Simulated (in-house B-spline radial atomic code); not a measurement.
# Mc⁵⁵⁺: excited configurations in jj coupling

Aim: the energies of several excited configurations of Mc⁵⁵⁺ above a reference configuration, each from its own self-consistent run.

Program: in-house B-spline radial atomic code version 1. Level of theory: Dirac-Hartree-Fock, average of configuration, Fermi nucleus, basis-set limit. These are calculated values, not measurements, unless marked.

## (1) What is computed

* element: moscovium (Z = 115)
* charge: +55
* electrons: 60
* configuration: 1s2 2s2 2p6 3s2 3p6 3d10 4s2 4p6 4d10 4f14
* Hamiltonian: Dirac-Coulomb
* nucleus: Fermi, rms radius 6.104 fm

The configuration is taken from the isoelectronic series, and need not be the lowest at this charge.

Settings of the run:

```ini
Z = 115
electrons = 60.0
configuration = 1s2 2s2 2p6 3s2 3p6 3d10 4s2 4p6 4d10 4f14
hamiltonian = dirac
method = hf
spin_polarised = False
nucleus = fermi
rms_radius = 6.103572572549927
mass_number = 290
atomic_mass = 290.196235
speed_of_light = 137.035999084
```

From the earlier run of the reference: total energy -49027.599019 hartree. Levels, eight at most:

| orbital | occupation | energy (eV) | <r> (bohr) |
| --- | --- | --- | --- |
| 3d5/2 | 6 | -9059.68 | 0.1069 |
| 4s1/2 | 2 | -5663.38 | 0.2158 |
| 4p1/2 | 2 | -5407.14 | 0.2107 |
| 4p3/2 | 4 | -4471.37 | 0.2512 |
| 4d3/2 | 4 | -4072.81 | 0.2411 |
| 4d5/2 | 6 | -3922.04 | 0.2516 |
| 4f5/2 | 6 | -3410.84 | 0.2288 |
| 4f7/2 | 8 | -3365.36 | 0.2336 |

## (2) Configuration 1s2 2s2 2p6 3s2 3p6 3d10 4s2 4p6 4d-4 4d+5 4f14 7g-1

In configurations, a minus sign after the shell means j = l − 1/2 and a plus sign j = l + 1/2; the count of electrons follows.

The settings differ from step 1 so:

```diff
@@ -2,3 +2,3 @@
 electrons = 60.0
-configuration = 1s2 2s2 2p6 3s2 3p6 3d10 4s2 4p6 4d10 4f14
+configuration = 1s2 2s2 2p6 3s2 3p6 3d10 4s2 4p6 4d-4 4d+5 4f14 7g-1
 hamiltonian = dirac
```

Main fields of the result record, rounded:

```text
{
  "status": "converged",
  "scf [iteration, energy, orbital gradient]": [
    [1, -48666.4968501, 10.8],
    [2, -48900.1061393, 2.55],
    [3, -48914.5766724, 0.938],
    [4, -48916.619897, 0.349],
    [5, -48916.9201362, 0.0881],
    [6, -48916.9436009, 0.00217],
    [7, -48916.9436088, 3.25e-05],
    [8, -48916.9436088, 7.28e-07]
  ],
  "energy [hartree]": {"total": -48916.9436088, "kinetic": 72746.2394562, "nuclear": -132298.081158, "coulomb": 11242.3675056, "exact_exchange": -607.469412594},
  "breit [hartree]": {"gaunt": 96.4093, "retardation": -9.524657, "frequency_dependence": -2.835172},
  "qed [hartree]": {"uehling": -37.85094, "wichmann_kroll": 2.422129},
  "recoil [hartree]": 0.04356502,
  "orbitals [hartree, bohr; first row names the columns]": [
    ["name", "occ", "eps", "<r>"],
    ["1s1/2", 2.0, -7701.3797, 0.0093166],
    ["2s1/2", 2.0, -1667.4446, 0.038139],
    ["2p1/2", 2.0, -1629.0789, 0.029315],
    ["2p3/2", 4.0, -1163.2425, 0.043218],
    ["3s1/2", 2.0, -517.90834, 0.10135],
    ["3p1/2", 2.0, -498.97847, 0.093365],
    ["3p3/2", 4.0, -384.20533, 0.11778],
    ["3d3/2", 4.0, -354.62535, 0.10028],
    ["3d5/2", 6.0, -335.65309, 0.10692],
    ["4s1/2", 2.0, -210.29175, 0.21532],
    ["4p1/2", 2.0, -200.97921, 0.21022],
    ["4p3/2", 4.0, -166.21545, 0.25048],
    ["4d3/2", 4.0, -151.81426, 0.2402],
    ["4d5/2", 5.0, -146.19049, 0.2505],
    ["4f5/2", 6.0, -127.56087, 0.22757],
    ["4f7/2", 8.0, -125.74005, 0.23229],
    ["7g7/2", 1.0, -33.35526, 1.0735]
  ],
  "sum_r [bohr^k]": {"-1": 1151.594, "1": 10.5931, "2": 3.523869},
  "energy_minus_base [hartree]": 110.65541
}
```

Run time: 0.97 s. Hardware: 1 thread, shared host.

energy_minus_base is the energy less that of the reference run.

## (3) 1s2 2s2 2p6 3s2 3p6 3d10 4s2 4p6 4d10 4f-5 4f+8 6f+1

The settings differ from step 2 so:

```diff
@@ -2,3 +2,3 @@
 electrons = 60.0
-configuration = 1s2 2s2 2p6 3s2 3p6 3d10 4s2 4p6 4d-4 4d+5 4f14 7g-1
+configuration = 1s2 2s2 2p6 3s2 3p6 3d10 4s2 4p6 4d10 4f-5 4f+8 6f+1
 hamiltonian = dirac
```

Result record:

```text
{
  "status": "converged",
  "scf [iteration, energy, orbital gradient]": [
    [1, -48708.4182102, 10.8],
    [2, -48935.0713724, 2.62],
    [3, -48949.4211055, 0.944],
    [4, -48951.4462867, 0.359],
    [5, -48951.7410347, 0.09],
    [6, -48951.7647381, 0.00198],
    [7, -48951.7647451, 2.75e-05],
    [8, -48951.7647451, 6.67e-07]
  ],
  "energy [hartree]": {"total": -48951.7647451, "kinetic": 72780.8284959, "nuclear": -132386.276268, "coulomb": 11262.0507787, "exact_exchange": -608.367751646},
  "breit [hartree]": {"gaunt": 96.49567, "retardation": -9.547089, "frequency_dependence": -2.839477},
  "qed [hartree]": {"uehling": -37.84913, "wichmann_kroll": 2.422017},
  "recoil [hartree]": 0.04358928,
  "orbitals [hartree, bohr; first row names the columns]": [
    ["name", "occ", "eps", "<r>"],
    ["1s1/2", 2.0, -7700.5999, 0.0093166],
    ["2s1/2", 2.0, -1666.7764, 0.038143],
    ["2p1/2", 2.0, -1628.3421, 0.029317],
    ["2p3/2", 4.0, -1162.6433, 0.043226],
    ["3s1/2", 2.0, -517.62403, 0.10137],
    ["3p1/2", 2.0, -498.60248, 0.093382],
    ["3p3/2", 4.0, -383.98475, 0.11781],
    ["3d3/2", 4.0, -354.18465, 0.10028],
    ["3d5/2", 6.0, -335.46366, 0.10685],
    ["4s1/2", 2.0, -210.11531, 0.21529],
    ["4p1/2", 2.0, -200.64574, 0.21019],
    ["4p3/2", 4.0, -166.12131, 0.25037],
    ["4d3/2", 4.0, -151.36842, 0.24022],
    ["4d5/2", 6.0, -145.94859, 0.25052],
    ["4f5/2", 5.0, -127.27294, 0.22742],
    ["4f7/2", 8.0, -125.65891, 0.23212],
    ["6f7/2", 1.0, -49.350482, 0.74555]
  ],
  "sum_r [bohr^k]": {"-1": 1152.36, "1": 10.28545, "2": 2.855113},
  "energy_minus_base [hartree]": 75.834274
}
```

It took 0.88 s on 1 thread, shared host.

## (4) Configuration 1s2 2s2 2p6 3s2 3p6 3d10 4s2 4p6 4d-4 4d+5 4f14 7f+1

The settings differ from step 3 so:

```diff
@@ -2,3 +2,3 @@
 electrons = 60.0
-configuration = 1s2 2s2 2p6 3s2 3p6 3d10 4s2 4p6 4d10 4f-5 4f+8 6f+1
+configuration = 1s2 2s2 2p6 3s2 3p6 3d10 4s2 4p6 4d-4 4d+5 4f14 7f+1
 hamiltonian = dirac
```

Result record:

```text
{
  "status": "converged",
  "scf [iteration, energy, orbital gradient]": [
    [1, -48669.2486697, 10.8],
    [2, -48901.6785375, 2.66],
    [3, -48916.7019816, 0.956],
    [4, -48918.8072738, 0.363],
    [5, -48919.1110305, 0.091],
    [6, -48919.1358957, 0.00222],
    [7, -48919.1359046, 3.75e-05],
    [8, -48919.1359046, 8.67e-07]
  ],
  "energy [hartree]": {"total": -48919.1359046, "kinetic": 72748.2064984, "nuclear": -132302.73948, "coulomb": 11242.8425458, "exact_exchange": -607.445468551},
  "breit [hartree]": {"gaunt": 96.41296, "retardation": -9.525948, "frequency_dependence": -2.835134},
  "qed [hartree]": {"uehling": -37.85073, "wichmann_kroll": 2.422116},
  "recoil [hartree]": 0.04356155,
  "orbitals [hartree, bohr; first row names the columns]": [
    ["name", "occ", "eps", "<r>"],
    ["1s1/2", 2.0, -7701.3374, 0.0093166],
    ["2s1/2", 2.0, -1667.3997, 0.038139],
    ["2p1/2", 2.0, -1629.0344, 0.029315],
    ["2p3/2", 4.0, -1163.198, 0.043218],
    ["3s1/2", 2.0, -517.88112, 0.10135],
    ["3p1/2", 2.0, -498.94526, 0.093368],
    ["3p3/2", 4.0, -384.18929, 0.11779],
    ["3d3/2", 4.0, -354.59298, 0.10028],
    ["3d5/2", 6.0, -335.63447, 0.10693],
    ["4s1/2", 2.0, -210.3041, 0.21533],
    ["4p1/2", 2.0, -200.98638, 0.21023],
    ["4p3/2", 4.0, -166.23258, 0.25049],
    ["4d3/2", 4.0, -151.82012, 0.24022],
    ["4d5/2", 5.0, -146.20862, 0.25052],
    ["4f5/2", 6.0, -127.55844, 0.2276],
    ["4f7/2", 8.0, -125.76023, 0.23229],
    ["7f7/2", 1.0, -35.547864, 1.0757]
  ],
  "sum_r [bohr^k]": {"-1": 1151.634, "1": 10.59584, "2": 3.52135},
  "energy_minus_base [hartree]": 108.463115
}
```

It took 0.9 s on 1 thread, shared host.

## (5) Configuration 1s2 2s2 2p6 3s2 3p6 3d10 4s2 4p6 4d-3 4d+6 4f14 7p+1

The settings differ from step 4 so:

```diff
@@ -2,3 +2,3 @@
 electrons = 60.0
-configuration = 1s2 2s2 2p6 3s2 3p6 3d10 4s2 4p6 4d-4 4d+5 4f14 7f+1
+configuration = 1s2 2s2 2p6 3s2 3p6 3d10 4s2 4p6 4d-3 4d+6 4f14 7p+1
 hamiltonian = dirac
```

Result record:

```text
{
  "status": "converged",
  "scf [iteration, energy, orbital gradient]": [
    [1, -48669.1144912, 10.8],
    [2, -48902.2408511, 2.54],
    [3, -48916.7193876, 0.935],
    [4, -48918.7607087, 0.347],
    [5, -48919.060107, 0.0884],
    [6, -48919.0835981, 0.00217],
    [7, -48919.0836061, 3.08e-05],
    [8, -48919.0836061, 8.25e-07]
  ],
  "energy [hartree]": {"total": -48919.0836061, "kinetic": 72738.7293797, "nuclear": -132289.559249, "coulomb": 11238.9062871, "exact_exchange": -607.160023515},
  "breit [hartree]": {"gaunt": 96.37344, "retardation": -9.530601, "frequency_dependence": -2.844537},
  "qed [hartree]": {"uehling": -37.85144, "wichmann_kroll": 2.422173},
  "recoil [hartree]": 0.04358333,
  "orbitals [hartree, bohr; first row names the columns]": [
    ["name", "occ", "eps", "<r>"],
    ["1s1/2", 2.0, -7701.4671, 0.0093166],
    ["2s1/2", 2.0, -1667.5319, 0.038139],
    ["2p1/2", 2.0, -1629.0964, 0.029313],
    ["2p3/2", 4.0, -1163.3853, 0.043218],
    ["3s1/2", 2.0, -517.9784, 0.10135],
    ["3p1/2", 2.0, -499.00395, 0.093369],
    ["3p3/2", 4.0, -384.2933, 0.11778],
    ["3d3/2", 4.0, -354.56967, 0.10039],
    ["3d5/2", 6.0, -335.79111, 0.10681],
    ["4s1/2", 2.0, -210.34207, 0.21529],
    ["4p1/2", 2.0, -200.72649, 0.21015],
    ["4p3/2", 4.0, -166.3947, 0.25037],
    ["4d3/2", 3.0, -151.80606, 0.24005],
    ["4d5/2", 6.0, -146.25078, 0.25052],
    ["4f5/2", 6.0, -127.42132, 0.22743],
    ["4f7/2", 8.0, -125.90735, 0.23226],
    ["7p3/2", 1.0, -41.016755, 1.0108]
  ],
  "sum_r [bohr^k]": {"-1": 1151.519, "1": 10.53846, "2": 3.358329},
  "energy_minus_base [hartree]": 108.515413
}
```

Wall time 0.88 s (1 thread, shared host).

## (6) Configuration 1s2 2s2 2p6 3s2 3p6 3d10 4s2 4p6 4d10 4f-6 4f+7 7g-1

The settings differ from step 5 so:

```diff
@@ -2,3 +2,3 @@
 electrons = 60.0
-configuration = 1s2 2s2 2p6 3s2 3p6 3d10 4s2 4p6 4d-3 4d+6 4f14 7p+1
+configuration = 1s2 2s2 2p6 3s2 3p6 3d10 4s2 4p6 4d10 4f-6 4f+7 7g-1
 hamiltonian = dirac
```

Result record:

```text
{
  "status": "converged",
  "scf [iteration, energy, orbital gradient]": [
    [1, -48692.89479, 10.8],
    [2, -48921.5968152, 2.46],
    [3, -48935.1894058, 0.915],
    [4, -48937.1296912, 0.342],
    [5, -48937.4197899, 0.0848],
    [6, -48937.4415761, 0.00192],
    [7, -48937.4415821, 3.19e-05],
    [8, -48937.4415821, 8.28e-07]
  ],
  "energy [hartree]": {"total": -48937.4415821, "kinetic": 72770.0157402, "nuclear": -132337.596714, "coulomb": 11238.4419219, "exact_exchange": -608.302529909},
  "breit [hartree]": {"gaunt": 96.52123, "retardation": -9.544239, "frequency_dependence": -2.838587},
  "qed [hartree]": {"uehling": -37.8493, "wichmann_kroll": 2.422027},
  "recoil [hartree]": 0.04358648,
  "orbitals [hartree, bohr; first row names the columns]": [
    ["name", "occ", "eps", "<r>"],
    ["1s1/2", 2.0, -7701.0247, 0.0093166],
    ["2s1/2", 2.0, -1667.2046, 0.038143],
    ["2p1/2", 2.0, -1628.7709, 0.029317],
    ["2p3/2", 4.0, -1163.0687, 0.043225],
    ["3s1/2", 2.0, -518.04357, 0.10136],
    ["3p1/2", 2.0, -499.08771, 0.093392],
    ["3p3/2", 4.0, -384.34882, 0.1178],
    ["3d3/2", 4.0, -354.7465, 0.10032],
    ["3d5/2", 6.0, -335.77316, 0.10682],
    ["4s1/2", 2.0, -210.499, 0.21527],
    ["4p1/2", 2.0, -201.14628, 0.21015],
    ["4p3/2", 4.0, -166.45237, 0.25035],
    ["4d3/2", 4.0, -151.9363, 0.24007],
    ["4d5/2", 6.0, -146.20645, 0.25054],
    ["4f5/2", 6.0, -127.74105, 0.22732],
    ["4f7/2", 7.0, -125.9783, 0.23211],
    ["7g7/2", 1.0, -33.365578, 1.0731]
  ],
  "sum_r [bohr^k]": {"-1": 1151.937, "1": 10.60683, "2": 3.53108},
  "energy_minus_base [hartree]": 90.157437
}
```

It took 0.97 s on 1 thread, shared host.

## (7) The excitation energies

| net move | configuration | energy above the reference (eV) | largest <r> (bohr) |
| --- | --- | --- | --- |
| 4f5/2 → 6f7/2 | 1s2 2s2 2p6 3s2 3p6 3d10 4s2 4p6 4d10 4f-5 4f+8 6f+1 | 2063.56 | 0.746 |
| 4f7/2 → 7g7/2 | 1s2 2s2 2p6 3s2 3p6 3d10 4s2 4p6 4d10 4f-6 4f+7 7g-1 | 2453.31 | 1.07 |
| 4d5/2 → 7f7/2 | 1s2 2s2 2p6 3s2 3p6 3d10 4s2 4p6 4d-4 4d+5 4f14 7f+1 | 2951.43 | 1.08 |
| 4d3/2 → 7p3/2 | 1s2 2s2 2p6 3s2 3p6 3d10 4s2 4p6 4d-3 4d+6 4f14 7p+1 | 2952.85 | 1.01 |
| 4d5/2 → 7g7/2 | 1s2 2s2 2p6 3s2 3p6 3d10 4s2 4p6 4d-4 4d+5 4f14 7g-1 | 3011.09 | 1.07 |

**Reading.** At the bottom stands 4f5/2 → 6f7/2 (2063.56 eV), at the top 4d5/2 → 7g7/2 (3011.09 eV). These are averages over configurations, without correlation, not spectroscopic levels.
